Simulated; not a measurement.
# Mg2Cu: one candidate structure, part 3 of 3

Aim: relax Mg2Cu from this start, TbCd2 type (P6/mmm, No. 191), and see where it ends.

DFT PBE, scalar-relativistic, plane waves, PAW.

### Step 4. Changed: ecutwfc 36.7 Ry, xc lda

input.yaml

```yaml
crystal:
  lattice:
    - [4.6688632142, 0.0, 0.0]
    - [-2.3344316071, 4.0433541503, 0.0]
    - [0.0, 0.0, 2.7996890723]
  atoms:
    - { symbol: Mg, position: [0.3333333333, 0.6666666667, 0.5] }
    - { symbol: Mg, position: [0.6666666667, 0.3333333333, 0.5] }
    - { symbol: Cu, position: [0.0, 0.0, 0.0] }
basis:
  ecutwfc: "36.7 Ry"
kpoints:
  mp_grid: { grid: [12, 12, 14] }
hamiltonian:
  xc: lda
scf:
  occupations: { method: gaussian, width: 0.1 }
output:
  forces: true
  eigenvalues: true
  stress: true
```

The run is started by

```sh
$ dft run input.yaml --threads 1 --pin off --max-ram 2560MiB --backend cpu --events-out ev --progress --plain --runs-dir out
```

Log (excerpt; [...] marks lines left out):

```text
Warning: RAYON_NUM_THREADS=1 ignored (pool sized by the plan → 1); use --threads N
[...]
Pseudopotentials: kind: paw
Pseudopotential: Mg, paw, valence charge 10, recommended cutoff 420 eV (normal), Mg.paw
Pseudopotential: Cu, paw, valence charge 19, recommended cutoff 420 eV (normal), Cu.paw
Functional definition: SPW92
[...]
Crystal: 3 atoms, lattice volume = 52.852 Å³
Basis set: ecut = 499.3289376138798 eV, 1325 PW (Γ)
[...]
Fermi energy:    8.528227 eV
[...]
--- Forces (eV/Å), atoms counted from 1 ---
  atom   1  Mg     0.00000000     0.00000000     0.00000000
  atom   2  Mg    -0.00000000     0.00000000     0.00000000
  atom   3  Cu     0.00000000     0.00000000     0.00000000
[...]
--- Stress (GPa, compression-positive) ---
       -4.483903       0.000000       0.000000
       -0.000000      -4.483903       0.000000
        0.000000       0.000000      -4.599026
  P = ⅓ Tr σ = -4.5223 GPa (-45.223 kbar)
--- Band table (eV; the first three rows and the last of 152) ---
[... band rows left out ...]
[...]
```

Run time: 5 s. Hardware: 1 thread of Intel Xeon 6975P-C (Granite Rapids), shared host; peak memory 0.48 GiB.

| run | ending | energy change | pressure (GPa) | gap (eV) | force (eV/Å) | cycles | time |
| --- | --- | --- | --- | --- | --- | --- | --- |
| step 3 | converged | - | 0.0 | 0.00 | 0.00 | - | 35 s |
| variant | converged | not comparable | -4.5 | 0.00 | 0.00 | 6 | 5 s |

A change of functional puts the total energy on another scale; the pressure goes from 0.0 to -4.5 GPa. The cutoff changed too.

### Step 5. Results

What follows sums up all 3 parts. Changes of volume or cell count from the first structure of part 1.

Formation energies count from the elements, computed with the same settings in runs not shown here.

| quantity | value |
| --- | --- |
| cell | a = 4.669 Å, b = 4.669 Å, c = 2.800 Å, α = 90.00°, β = 90.00°, γ = 120.00° |
| space group | P6/mmm (No. 191) |
| volume | 17.62 Å³/atom |
| gap on the mesh | none (metal) |
| formation energy from the elements | +0.141 eV/atom |

The space group stayed P6/mmm, and from the first guess the volume went from 17.72 to 17.62 Å³/atom. The formation energy of +0.14 eV/atom is positive, so the elements lie lower than this structure; another structure of the compound can lie lower.
